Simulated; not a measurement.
# NbPS: a P atom hops into a vacancy

Aim: the barrier for P20 to jump 2.16 Å into the empty P site beside it, in a 2×2×1 supercell of NbPS with one P atom removed. The band relaxes its own ends first.

All numbers below are computed with an electronic-structure code (DFT PBE, plane waves, PAW, scalar-relativistic, no spin polarisation).

### Step 1. The starting structure

The cell holds 23 atoms (Nb8P7S8): a = 9.385 Å, b = 6.829 Å, c = 6.574 Å, α = 74.95°, β = 110.91°, γ = 90.00°.

The empty site lies at (5.12, 0.03, 3.62) Å, and P20 starts at (5.09, 0.02, 5.78) Å. All atoms were shaken by about 0.02 Å to break the symmetry.

Its coordinates follow in the input file.

### Step 2. Nudged elastic band

crystal.atoms is the first end and neb.final_atoms the second, which differs in P20 alone.

Contents of input.yaml:

```yaml
crystal:
  lattice:
    - [0.0, 0.0, 9.384972]
    - [6.828684, 0.0, 0.0]
    - [1.707171, 5.899126, -2.346243]
  atoms:
    - { symbol: Nb, position: [0.31232061, 0.43838924, 0.24902207] }
    - { symbol: Nb, position: [0.18827742, 0.0634669, 0.75364066] }
    - { symbol: P, position: [0.11354709, 0.24880553, -0.00364653] }
    - { symbol: P, position: [0.3831633, 0.25280319, 0.00145732] }
    - { symbol: S, position: [0.10517309, 0.39092943, 0.4278773] }
    - { symbol: S, position: [0.3952898, 0.10559754, 0.57327939] }
    - { symbol: Nb, position: [0.31223463, 0.93862697, 0.24510951] }
    - { symbol: Nb, position: [0.19020332, 0.5582345, 0.75874369] }
    - { symbol: P, position: [0.1146455, 0.74182558, 0.00830789] }
    - { symbol: S, position: [0.10788984, 0.89508056, 0.42331242] }
    - { symbol: S, position: [0.39472432, 0.59932321, 0.58275151] }
    - { symbol: Nb, position: [0.815034, 0.43568516, 0.2525423] }
    - { symbol: Nb, position: [0.68836474, 0.0662902, 0.74606761] }
    - { symbol: P, position: [0.61989163, 0.24711457, 0.00311984] }
    - { symbol: P, position: [0.88457393, 0.24817473, 0.00165023] }
    - { symbol: S, position: [0.60657864, 0.38807514, 0.4241563] }
    - { symbol: S, position: [0.89516686, 0.10318572, 0.57481709] }
    - { symbol: Nb, position: [0.80934547, 0.93745576, 0.24659971] }
    - { symbol: Nb, position: [0.69016858, 0.56036126, 0.75451667] }
    - { symbol: P, position: [0.61669982, 0.74509629, 0.00394394] }
    - { symbol: P, position: [0.88273496, 0.7476356, 0.00064732] }
    - { symbol: S, position: [0.60489942, 0.89520025, 0.42101523] }
    - { symbol: S, position: [0.89707136, 0.60445492, 0.57163189] }
kpoints:
  mp_grid: { grid: [2, 2, 3] }
magnetization:
  spin_polarized: false
scf:
  occupations: { method: gaussian, width: 0.1 }
hamiltonian:
  pseudopotentials: { kind: paw }
  xc: pbe
basis:
  ecutwfc: 420
neb:
  images: 3
  relax_end_points: true
  climbing: true
  f_tol: 0.1
  max_iterations: 40
  order_check: false
  final_atoms:
    - { symbol: Nb, position: [0.31232061, 0.43838924, 0.24902207] }
    - { symbol: Nb, position: [0.18827742, 0.0634669, 0.75364066] }
    - { symbol: P, position: [0.11354709, 0.24880553, -0.00364653] }
    - { symbol: P, position: [0.3831633, 0.25280319, 0.00145732] }
    - { symbol: S, position: [0.10517309, 0.39092943, 0.4278773] }
    - { symbol: S, position: [0.3952898, 0.10559754, 0.57327939] }
    - { symbol: Nb, position: [0.31223463, 0.93862697, 0.24510951] }
    - { symbol: Nb, position: [0.19020332, 0.5582345, 0.75874369] }
    - { symbol: P, position: [0.1146455, 0.74182558, 0.00830789] }
    - { symbol: S, position: [0.10788984, 0.89508056, 0.42331242] }
    - { symbol: S, position: [0.39472432, 0.59932321, 0.58275151] }
    - { symbol: Nb, position: [0.815034, 0.43568516, 0.2525423] }
    - { symbol: Nb, position: [0.68836474, 0.0662902, 0.74606761] }
    - { symbol: P, position: [0.61989163, 0.24711457, 0.00311984] }
    - { symbol: P, position: [0.88457393, 0.24817473, 0.00165023] }
    - { symbol: S, position: [0.60657864, 0.38807514, 0.4241563] }
    - { symbol: S, position: [0.89516686, 0.10318572, 0.57481709] }
    - { symbol: Nb, position: [0.80934547, 0.93745576, 0.24659971] }
    - { symbol: Nb, position: [0.69016858, 0.56036126, 0.75451667] }
    - { symbol: P, position: [0.3864745, 0.74836724, 0.00433205] }
    - { symbol: P, position: [0.88273496, 0.7476356, 0.00064732] }
    - { symbol: S, position: [0.60489942, 0.89520025, 0.42101523] }
    - { symbol: S, position: [0.89707136, 0.60445492, 0.57163189] }
```

Launch:

```bash
> dft run input.yaml --threads 4 --pin off --max-ram 8192MiB --backend cpu --events-out ev --progress --plain --runs-dir out
```

What does the calculation give? Wanted: relaxation of the ends; barrier forwards; barrier backwards; second end relative to first; highest image.

The runs gave:

| quantity | value |
| --- | --- |
| relaxation of the ends | 0.631 eV lower, moves up to 0.23 Å; 0.512 eV lower, moves up to 0.18 Å |
| barrier forwards | 1.74 eV |
| barrier backwards | 1.74 eV |
| second end relative to first | 0.000 eV |
| highest image | 2 of 0 to 4, climbing |
| band iterations | 4 |

The top lies 1.74 eV above the first end, or 67 kT at room temperature, which at an assumed attempt frequency of 10^13 s⁻¹ means a rate near 10^-16 s⁻¹. The ends differ by 1 meV at most. The input switches the test of curvatures off, so the top was not shown to be a first-order saddle. The cell of 23 atoms is small, so the barrier is not converged with size. The k-mesh is coarse for this cell.

Cost: the run behind this (23 atoms in its input) took 4.5 min of wall time on 4 threads of Arm Neoverse V1, with a peak memory of 2 GiB. The host was shared, and the program was a development build.
